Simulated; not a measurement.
**C16H11NS (SMILES c1ccc2c(c1)sc1ccc(-n3cccc3)cc12): a chain of runs**

Aim: a series of 32 runs (MP2/3-21G, UHF/3-21G, LC-wPBE/3-21G, HF/3-21G) of C16H11NS. 

Program for the calculation: unnamed code.

## (1) Starting point

C16H11NS: 29 atoms, total charge 0, spin state singlet. As SMILES, `c1ccc2c(c1)sc1ccc(-n3cccc3)cc12`. The H27–C15 distance was set to 0.911 Å, away from the relaxed value.

Some bond lengths: C1–C2 1.392 Å, C2–C3 1.380 Å, C3–C4 1.392 Å, C4–C5 1.405 Å, C1–C6 1.381 Å, C5–C6 1.385 Å, C5–S7 1.750 Å, S7–C8 1.748 Å, C8–C9 1.384 Å, C9–C10 1.378 Å, C10–C11 1.403 Å, C11–N12 1.398 Å, N12–C13 1.371 Å, C13–C14 1.363 Å, C14–C15 1.412 Å, N12–C16 1.371 Å. Some angles: C1–C2–C3 120.7°, C2–C1–C6 120.7°, C2–C3–C4 119.6°, C3–C4–C5 118.8°, C3–C4–C18 129.3°, C5–C4–C18 111.9°, C4–C5–C6 121.6°, C4–C5–S7 112.7°, C6–C5–S7 125.7°, C1–C6–C5 118.5°.

## (2) Energy and forces at MP2/3-21G (run 1)

The input, in.yaml:

```yaml
basis:
  gaussian:
    orbitals: 3-21G.json
crystal:
  periodic: [false, false, false]
  atoms:
    - {symbol: C, position_ang: [-4.734444, 0.735835, -0.000000]}
    - {symbol: C, position_ang: [-3.766194, 1.735525, -0.000000]}
    - {symbol: C, position_ang: [-2.423794, 1.417325, 0.000000]}
    - {symbol: C, position_ang: [-2.032844, 0.081415, 0.000000]}
    - {symbol: C, position_ang: [-3.024124, -0.914815, 0.000000]}
    - {symbol: C, position_ang: [-4.372284, -0.597155, 0.000000]}
    - {symbol: S, position_ang: [-2.356554, -2.532815, 0.000000]}
    - {symbol: C, position_ang: [-0.733304, -1.884695, 0.000000]}
    - {symbol: C, position_ang: [0.443466, -2.613375, -0.000000]}
    - {symbol: C, position_ang: [1.647266, -1.941925, -0.000000]}
    - {symbol: C, position_ang: [1.706206, -0.539865, 0.000000]}
    - {symbol: "N", position_ang: [2.940096, 0.118365, 0.000000]}
    - {symbol: C, position_ang: [3.132956, 1.475475, 0.000000]}
    - {symbol: C, position_ang: [4.469986, 1.738165, -0.000000]}
    - {symbol: C, position_ang: [5.136166, 0.493725, -0.000000]}
    - {symbol: C, position_ang: [4.176426, -0.473575, 0.000000]}
    - {symbol: C, position_ang: [0.515596, 0.179485, 0.000000]}
    - {symbol: C, position_ang: [-0.706184, -0.481005, 0.000000]}
    - {symbol: H, position_ang: [-5.780164, 1.003925, -0.000000]}
    - {symbol: H, position_ang: [-4.071334, 2.771175, -0.000000]}
    - {symbol: H, position_ang: [-1.676684, 2.196565, 0.000000]}
    - {symbol: H, position_ang: [-5.116254, -1.378535, -0.000000]}
    - {symbol: H, position_ang: [0.418496, -3.691775, -0.000000]}
    - {symbol: H, position_ang: [2.553266, -2.523755, -0.000000]}
    - {symbol: H, position_ang: [2.321306, 2.172725, 0.000000]}
    - {symbol: H, position_ang: [4.926316, 2.708215, -0.000000]}
    - {symbol: H, position_ang: [6.037360, 0.359060, -0.000000]}
    - {symbol: H, position_ang: [4.307496, -1.535485, -0.000000]}
    - {symbol: H, position_ang: [0.514756, 1.256345, 0.000000]}
output:
  forces: true
correlation:
  method: mp2
```

The basis set 3-21G is read from a file made from the Basis Set Exchange's data (not shown).

Started as:

```
$ dft run in.yaml --threads 8 --pin off --max-ram 17400MiB --events-out events.jsonl --progress --plain --runs-dir runs
```

Standard output:

```text
Warning: RAYON_NUM_THREADS=8 ignored (pool sized by the plan → 8); use --threads N
[... 11 lines left out ...]
22 core orbitals not correlated: weight in the atoms' cores, before any rotation towards them, 1.000 or more for the frozen orbitals, at most 0.000 for the correlated occupied ones
[... 3 lines left out ...]
Total energy: -28846.85563656 eV, -1060.1023915427 hartree
[... 29 lines left out ...]
Dipole moment:    -0.211081     0.050886    -0.000000 e Å
```

It took 12 s on 8 threads of Arm Neoverse V1, shared host; peak memory 0.97 GiB.

## (3) The distorted shape: energy and forces at MP2/3-21G (run 2)

The input, job.yaml:

```yaml
crystal:
  periodic: [false, false, false]
  atoms:
    - symbol: C
      position_ang: [-4.840467, 0.751678, -0.000000]
    - symbol: C
      position_ang: [-3.872217, 1.751368, -0.000000]
    - symbol: C
      position_ang: [-2.529817, 1.433168, 0.000000]
    - symbol: C
      position_ang: [-2.138867, 0.097258, 0.000000]
    - symbol: C
      position_ang: [-3.130147, -0.898972, 0.000000]
    - symbol: C
      position_ang: [-4.478307, -0.581312, 0.000000]
    - symbol: S
      position_ang: [-2.462577, -2.516972, 0.000000]
    - symbol: C
      position_ang: [-0.839327, -1.868852, 0.000000]
    - symbol: C
      position_ang: [0.337443, -2.597532, -0.000000]
    - symbol: C
      position_ang: [1.541243, -1.926082, -0.000000]
    - symbol: C
      position_ang: [1.600183, -0.524022, 0.000000]
    - symbol: "N"
      position_ang: [2.834073, 0.134208, 0.000000]
    - symbol: C
      position_ang: [3.026933, 1.491318, 0.000000]
    - symbol: C
      position_ang: [4.363963, 1.754008, -0.000000]
    - symbol: C
      position_ang: [5.030143, 0.509568, -0.000000]
    - symbol: C
      position_ang: [4.070403, -0.457732, 0.000000]
    - symbol: C
      position_ang: [0.409573, 0.195328, 0.000000]
    - symbol: C
      position_ang: [-0.812207, -0.465162, 0.000000]
    - symbol: H
      position_ang: [-5.886187, 1.019768, -0.000000]
    - symbol: H
      position_ang: [-4.177357, 2.787018, -0.000000]
    - symbol: H
      position_ang: [-1.782707, 2.212408, 0.000000]
    - symbol: H
      position_ang: [-5.222277, -1.362692, -0.000000]
    - symbol: H
      position_ang: [0.312473, -3.675932, -0.000000]
    - symbol: H
      position_ang: [2.447243, -2.507912, -0.000000]
    - symbol: H
      position_ang: [2.215283, 2.188568, 0.000000]
    - symbol: H
      position_ang: [4.820293, 2.724058, -0.000000]
    - symbol: H
      position_ang: [6.037360, 0.359060, -0.000000]
    - symbol: H
      position_ang: [4.201473, -1.519642, -0.000000]
    - symbol: H
      position_ang: [0.408733, 1.272188, 0.000000]
basis:
  gaussian: {orbitals: 3-21G.json}
correlation: {method: mp2}
output: {forces: true}
```

The basis set 3-21G is read from a file made from the Basis Set Exchange's data (not shown).

Started as:

```
$ dft run job.yaml --threads 8 --pin off --max-ram 17400MiB --events-out events.jsonl --progress --plain --runs-dir runs
```

Standard output:

```text
Warning: RAYON_NUM_THREADS=8 ignored (pool sized by the plan → 8); use --threads N
[... 11 lines left out ...]
22 core orbitals not correlated: weight in the atoms' cores, before any rotation towards them, 1.000 or more for the frozen orbitals, at most 0.000 for the correlated occupied ones
[... 3 lines left out ...]
Total energy: -28847.52319109 eV, -1060.1269237191 hartree
[... 29 lines left out ...]
Dipole moment:    -0.214505     0.051898    -0.000000 e Å
```

Wall time 12 s (8 threads of Arm Neoverse V1, shared host); peak memory 0.97 GiB.

Runs 3 to 22 aren't shown in full; the table further down has their settings and results.

## (4) The distorted shape: energy and gradient at LC-wPBE/3-21G (run 23)

The input, molecule.yaml:

```yaml
crystal:
  periodic: [false, false, false]
  atoms:
    - symbol: C
      position_ang: [-6.059729, 0.933872, 0.000000]
    - symbol: C
      position_ang: [-5.091479, 1.933562, 0.000000]
    - symbol: C
      position_ang: [-3.749079, 1.615362, 0.000000]
    - symbol: C
      position_ang: [-3.358129, 0.279452, 0.000000]
    - symbol: C
      position_ang: [-4.349409, -0.716778, 0.000000]
    - symbol: C
      position_ang: [-5.697569, -0.399118, 0.000000]
    - symbol: S
      position_ang: [-3.681839, -2.334778, 0.000000]
    - symbol: C
      position_ang: [-2.058589, -1.686658, 0.000000]
    - symbol: C
      position_ang: [-0.881819, -2.415338, 0.000000]
    - symbol: C
      position_ang: [0.321981, -1.743888, 0.000000]
    - symbol: C
      position_ang: [0.380921, -0.341828, 0.000000]
    - symbol: N
      position_ang: [1.614811, 0.316402, 0.000000]
    - symbol: C
      position_ang: [1.807671, 1.673512, 0.000000]
    - symbol: C
      position_ang: [3.144701, 1.936202, 0.000000]
    - symbol: C
      position_ang: [3.810881, 0.691762, 0.000000]
    - symbol: C
      position_ang: [2.851141, -0.275538, 0.000000]
    - symbol: C
      position_ang: [-0.809689, 0.377522, 0.000000]
    - symbol: C
      position_ang: [-2.031469, -0.282968, 0.000000]
    - symbol: H
      position_ang: [-7.105449, 1.201962, 0.000000]
    - symbol: H
      position_ang: [-5.396619, 2.969212, 0.000000]
    - symbol: H
      position_ang: [-3.001969, 2.394602, 0.000000]
    - symbol: H
      position_ang: [-6.441539, -1.180498, 0.000000]
    - symbol: H
      position_ang: [-0.906789, -3.493738, 0.000000]
    - symbol: H
      position_ang: [1.227981, -2.325718, 0.000000]
    - symbol: H
      position_ang: [0.996021, 2.370762, 0.000000]
    - symbol: H
      position_ang: [3.601031, 2.906252, 0.000000]
    - symbol: H
      position_ang: [6.037360, 0.359060, -0.000000]
    - symbol: H
      position_ang: [2.982211, -1.337448, 0.000000]
    - symbol: H
      position_ang: [-0.810529, 1.454382, 0.000000]
basis:
  gaussian: {orbitals: 3-21G.json}
hamiltonian: {xc: {name: LC-wPBE}}
output: {forces: true}
```

The basis set 3-21G is read from a file made from the Basis Set Exchange's data (not shown).

Started as:

```
$ dft run molecule.yaml --threads 8 --pin off --max-ram 17400MiB --events-out events.jsonl --progress --plain --runs-dir runs
```

Standard output:

```text
Warning: RAYON_NUM_THREADS=8 ignored (pool sized by the plan → 8); use --threads N
[... 5 lines left out ...]
3078 factors; their error is unknown
[... 9 lines left out ...]
Total energy: -28919.24301892 eV, -1062.7625787784 hartree
[... 29 lines left out ...]
Dipole moment:    -0.424149     0.121238    -0.000000 e Å
```

Wall time 4.5 s (8 threads of Arm Neoverse V1, shared host); peak memory 0.7 GiB.

Runs 24 to 31 aren't shown in full; the table further down has their settings and results.

## (5) The distorted shape: energy and forces at HF/3-21G (run 32)

The input, in.yaml:

```yaml
basis:
  gaussian: {orbitals: 3-21G.json}
crystal:
  periodic: [false, false, false]
  atoms:
    - {symbol: C, position_ang: [-6.695866, 1.028930, 0.000000]}
    - {symbol: C, position_ang: [-5.727616, 2.028620, 0.000000]}
    - {symbol: C, position_ang: [-4.385216, 1.710420, 0.000000]}
    - {symbol: C, position_ang: [-3.994266, 0.374510, 0.000000]}
    - {symbol: C, position_ang: [-4.985546, -0.621720, 0.000000]}
    - {symbol: C, position_ang: [-6.333706, -0.304060, 0.000000]}
    - {symbol: S, position_ang: [-4.317976, -2.239720, 0.000000]}
    - {symbol: C, position_ang: [-2.694726, -1.591600, 0.000000]}
    - {symbol: C, position_ang: [-1.517956, -2.320280, 0.000000]}
    - {symbol: C, position_ang: [-0.314156, -1.648830, 0.000000]}
    - {symbol: C, position_ang: [-0.255216, -0.246770, 0.000000]}
    - {symbol: "N", position_ang: [0.978674, 0.411460, 0.000000]}
    - {symbol: C, position_ang: [1.171534, 1.768570, 0.000000]}
    - {symbol: C, position_ang: [2.508564, 2.031260, 0.000000]}
    - {symbol: C, position_ang: [3.174744, 0.786820, 0.000000]}
    - {symbol: C, position_ang: [2.215004, -0.180480, 0.000000]}
    - {symbol: C, position_ang: [-1.445826, 0.472580, 0.000000]}
    - {symbol: C, position_ang: [-2.667606, -0.187910, 0.000000]}
    - {symbol: H, position_ang: [-7.741586, 1.297020, 0.000000]}
    - {symbol: H, position_ang: [-6.032756, 3.064270, 0.000000]}
    - {symbol: H, position_ang: [-3.638106, 2.489660, 0.000000]}
    - {symbol: H, position_ang: [-7.077676, -1.085440, 0.000000]}
    - {symbol: H, position_ang: [-1.542926, -3.398680, 0.000000]}
    - {symbol: H, position_ang: [0.591844, -2.230660, 0.000000]}
    - {symbol: H, position_ang: [0.359884, 2.465820, 0.000000]}
    - {symbol: H, position_ang: [2.964894, 3.001310, 0.000000]}
    - {symbol: H, position_ang: [6.037360, 0.359060, -0.000000]}
    - {symbol: H, position_ang: [2.346074, -1.242390, 0.000000]}
    - {symbol: H, position_ang: [-1.446666, 1.549440, 0.000000]}
output: {forces: true}
hamiltonian: {xc: hf}
```

The basis set 3-21G is read from a file made from the Basis Set Exchange's data (not shown).

Started as:

```
$ dft run in.yaml --threads 8 --pin off --max-ram 17400MiB --events-out events.jsonl --progress --plain --runs-dir runs
```

Standard output:

```text
Warning: RAYON_NUM_THREADS=8 ignored (pool sized by the plan → 8); use --threads N
[... 13 lines left out ...]
Total energy: -28797.32108105 eV, -1058.2820302032 hartree
[... 29 lines left out ...]
Dipole moment:    -0.711349     0.174188    -0.000000 e Å
```

It took 3.6 s on 8 threads of Arm Neoverse V1, shared host; peak memory 0.82 GiB.

## (6) All runs side by side

```csv
run,level,task,frozen core orbitals,bond length,energy (Eh),wall time
1,MP2/3-21G,gradient,22,0.9112,-1060.102392,12 s
2,MP2/3-21G,gradient,22,1.0184,-1060.126924,12 s
3,MP2/3-21G,gradient,22,1.1256,-1060.128533,12 s
4,MP2/3-21G,energy,22,1.2864,-1060.110292,3.6 s
5,MP2/3-21G,gradient,22,1.5008,-1060.072442,12 s
6,MP2/3-21G,energy,22,1.8224,-1060.014068,3.6 s
7,MP2/3-21G,energy,22,2.2512,-1059.952714,12 s
8,MP2/3-21G,gradient,22,2.8944,-1059.904841,15 s
9,UHF/3-21G,energy,–,0.9112,-1058.568587,17 s
10,UHF/3-21G,gradient,–,1.0184,-1058.591138,22 s
11,UHF/3-21G,energy,–,1.1256,-1058.590575,17 s
12,UHF/3-21G,gradient,–,1.2864,-1058.568697,23 s
13,UHF/3-21G,energy,–,1.5008,-1058.525228,19 s
14,UHF/3-21G,gradient,–,1.8224,-1058.468011,25 s
15,UHF/3-21G,energy,–,2.2512,-1058.443064,29 s
16,UHF/3-21G,gradient,–,2.8944,-1058.436099,30 s
17,LC-wPBE/3-21G,energy,–,0.9112,-1062.935908,3.6 s
18,LC-wPBE/3-21G,energy,–,1.0184,-1062.960201,3.9 s
19,LC-wPBE/3-21G,energy,–,1.1256,-1062.961460,3.9 s
20,LC-wPBE/3-21G,energy,–,1.2864,-1062.942071,3.9 s
21,LC-wPBE/3-21G,gradient,–,1.5008,-1062.901372,4.5 s
22,LC-wPBE/3-21G,energy,–,1.8224,-1062.836517,3.6 s
23,LC-wPBE/3-21G,gradient,–,2.2512,-1062.762579,4.5 s
24,LC-wPBE/3-21G,gradient,–,2.8944,-1062.683877,4.5 s
25,HF/3-21G,energy,–,0.9112,-1058.558513,1.8 s
26,HF/3-21G,energy,–,1.0184,-1058.581061,1.8 s
27,HF/3-21G,gradient,–,1.1256,-1058.580494,2.5 s
28,HF/3-21G,energy,–,1.2864,-1058.558608,1.8 s
29,HF/3-21G,gradient,–,1.5008,-1058.515123,2.5 s
30,HF/3-21G,energy,–,1.8224,-1058.446444,1.8 s
31,HF/3-21G,gradient,–,2.2512,-1058.367315,2.8 s
32,HF/3-21G,gradient,–,2.8944,-1058.282030,3.6 s
```

## (7) Summary of results

| quantity | value |
| --- | --- |
| distorted shape, run 32: total energy | -1058.28203 Eh |
| distorted shape, run 32: dipole moment | 3.52 D |
| distorted shape, run 32: largest force on an atom | 2.880 eV/Å |

**Reading.** Over runs 8, 16, 24, 32 the dipole moment (its size) runs from 1.54 D (MP2/3-21G) to 3.52 D (HF/3-21G). In runs 1, 2, 3, 4, 5, 6, 7, 8 the log says that unrestricted orbitals would lower the reference, so the values rest on an unstable closed-shell determinant (other closed-shell runs at this shape may share the fault). In runs 6, 7, 8, 22, 23, 24, 30, 31 and more a closed-shell determinant meets a far-stretched bond, which it describes badly. Spin contamination of the reference: run 16 ⟨S²⟩ = 2.31, run 15 ⟨S²⟩ = 2.17, run 14 ⟨S²⟩ = 1.72, run 13 ⟨S²⟩ = 1.08, run 12 ⟨S²⟩ = 1.07, run 11 ⟨S²⟩ = 1.07 (the largest). Where it is this large, the reference is a mixture of spin states, and values that rest on it are in doubt. All runs together took 5.3 min, the longest 30 s.
